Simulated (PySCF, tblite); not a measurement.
**C₄H₃BrP₂: geometry, infrared bands and NMR shifts**

What infrared bands and NMR shifts should C₄H₃BrP₂ (`Brc1ccpcp1`) show?

The runs use tblite 0.8.0 and PySCF 2.14.0, with density-fitted response routines of our own; the level of theory stands in each step. All values are computed, except where a source is named. Atoms are numbered from 0 throughout.

### Step 1. The starting structure

10 atoms, charge 0, multiplicity 1; geometry from: force field or distance geometry start.

Bonds of the start (Å): Br0–C1 1.90, C1–C2 1.40, C2–C3 1.41, C3–P4 1.83, P4–C5 1.82, C5–P6 1.82, P6–C1 1.84, C2–H7 1.10, C3–H8 1.08, C5–H9 1.09.

### Step 2. Relaxing the molecule with GFN2-xTB

Job settings and geometry (Å):

```
{"job": {"kind": "relax", "xc": "GFN2-xTB", "basis": "xTB"}, "charge": 0, "multiplicity": 1}
Br    -2.283200    -2.219400     0.474500
C     -0.840600    -1.016100     0.197600
C     -1.055800     0.350300     0.395400
C     -0.171900     1.436300     0.238400
P      1.565200     1.283000    -0.308600
C      1.849500    -0.441500     0.210300
P      0.737200    -1.757000    -0.379800
H     -2.068400     0.644200     0.711200
H     -0.530900     2.436300     0.417800
H      2.807800    -0.711500     0.649400
```

Launch:

```sh
$ OMP_NUM_THREADS=1 python probes_run.py task.json out
```

The driver reads the jobs from task.json and runs them one after another.

**Question.** This job is followed by: GFN2-xTB harmonic vibrations, gas phase; GIAO PBE0/pcSseg-1 NMR shielding, non-relativistic, gas phase. Predict these results of the whole session: strongest single infrared mode (GFN2-xTB); zero-point energy (GFN2-xTB); 13C shifts against TMS (PBE0/pcSseg-1); 1H shifts against TMS (PBE0/pcSseg-1); 79Br shifts against HBr (PBE0/pcSseg-1); 31P shifts against H3PO4 (PBE0/pcSseg-1); surface potential, least and greatest.

As calculated:

```
                                 quantity                           value
strongest single infrared mode (GFN2-xTB)             988 cm⁻¹, 33 km/mol
             zero-point energy (GFN2-xTB)                   35.1 kcal/mol
   13C shifts against TMS (PBE0/pcSseg-1)  197.6, 184.4, 163.6, 143.1 ppm
    1H shifts against TMS (PBE0/pcSseg-1)           10.81, 9.33, 8.71 ppm
  79Br shifts against HBr (PBE0/pcSseg-1)                         825 ppm
 31P shifts against H3PO4 (PBE0/pcSseg-1)                271.0, 253.2 ppm
    surface potential, least and greatest              -0.49 V and 1.18 V
```

**Reading.** Relaxing lowered the energy by 1.387 eV in 41 steps; the close pair that moved most is C5–P6, from 1.821 to 1.727 Å. All 24 modes are real, so the xTB geometry is a minimum. The strongest single mode, at 988 cm⁻¹, moves mainly C5 and H9. GFN2-xTB is a fitted tight-binding method: band positions and strengths are rough. Its intensities can rank the bands wrongly. C1 stands next to heavy halogen, whose spin-orbit shielding this run leaves out, so the computed shift lies too far downfield, most of all for carbon beside Br or I. At PBE0/pcSseg-1: The widest tensor belongs to Br0: span 1467 ppm, with a paramagnetic part of -1324 ppm. NICS(1)zz of -23 ppm above the planar ring from C1 marks a diatropic (aromatic) ring current. By nearest atom (PBE0/pcSseg-1), the HOMO sits on Br0 30 %; P4 20 % and the LUMO on P6 28 %; P4 21 %. Spin-orbit coupling is left out, which matters for shieldings and couplings at and beside the heavy atoms.

Wall times with 10 atoms in the input: PBE0/pcSseg-1 NMR shielding in PySCF, 32 s, on one thread of Intel Xeon Platinum 8488C. Time covers all that its run computed. The hosts were shared with other jobs.
